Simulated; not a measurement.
A first try at vertical spin-state energies of BGeH5O, SMILES [BH2][GeH2][OH], using the program, Python API.

`spin.py`:
```python
# -*- coding: utf-8 -*-
import dft as az

BASIS = 'def2-SVP'
METHOD = 'ccsd_t'


def main():
    molecule = (
        az.Crystal.molecule()
        .atom('B', (-1.079, 0.6417, -0.7738))
        .atom('Ge', (0.4955, 0.0302, 0.2126))
        .atom('O', (0.1994, -1.6519, 0.7325))
        .atom('H', (-1.9819, -0.0174, -0.9369))
        .atom('H', (-1.1484, 1.7765, -1.2399))
        .atom('H', (0.7408, 0.9507, 1.4495))
        .atom('H', (1.7621, 0.0938, -0.716))
        .atom('H', (1.1037, -1.8806, 1.2161))
    )

    setup = molecule.calculation()
    setup = setup.basis(gaussian=BASIS)
    setup = setup.correlation(METHOD)
    found = {}
    for unpaired in [0, 2]:
        report = setup.spin('collinear', total=unpaired).report
        s = unpaired / 2
        found[unpaired] = report['free_energy_ev']
        print(f'2S+1 = {unpaired + 1}: E = {found[unpaired]:.5f} eV, <S^2> = {abs(report["mean_field"]["state"]["spin_squared"]):.3f} (pure state {s * (s + 1):.2f})')
    lowest = min(found, key=found.get)
    for unpaired, e in found.items():
        print(f'multiplicity {unpaired + 1}: {96.485332 * (e - found[lowest]):.1f} kJ/mol above the lowest')


if __name__ == '__main__':
    main()
```

```console
$ python spin.py
Traceback (most recent call last):
  File "spin.py", line 36, in <module>
    main()
    ~~~~^^
  File "spin.py", line 26, in main
    report = setup.spin('collinear', total=unpaired).report
             ^^^^^^^^^^^^^^^^^^^^^^^^^^^^^^^^^^^^^^^^^^^^^^
AttributeError: 'Calculation' object has no attribute 'report'
$ echo $?
1
```

Find the fault and give the corrected script.

The fault: the calculation is never run. The correction:

```diff
--- before
+++ after
@@ -25,3 +25,3 @@
     for unpaired in [0, 2]:
-        report = setup.spin('collinear', total=unpaired).report
+        report = setup.spin('collinear', total=unpaired).run(threads=1).report
         s = unpaired / 2
```

With that change:

```console
$ python spin.py
2S+1 = 1: E = -59266.14608 eV, <S^2> = 0.000 (pure state 0.00)
2S+1 = 3: E = -59262.43431 eV, <S^2> = 2.013 (pure state 2.00)
multiplicity 1: 0.0 kJ/mol above the lowest
multiplicity 3: 358.1 kJ/mol above the lowest
```

What to keep in mind:
- Total energies depend on the basis set; only differences at equal settings carry meaning.
- The geometry is a force-field or estimated start, not a minimum of this method, and the basis set is short of its limit. All parts are taken at fixed geometry, without zero-point energy.
- S² is that of the Hartree-Fock reference.
- Hardware and time: 52 s on 1 thread of Arm Neoverse V2, on a shared host, peak memory 0.61 GiB.
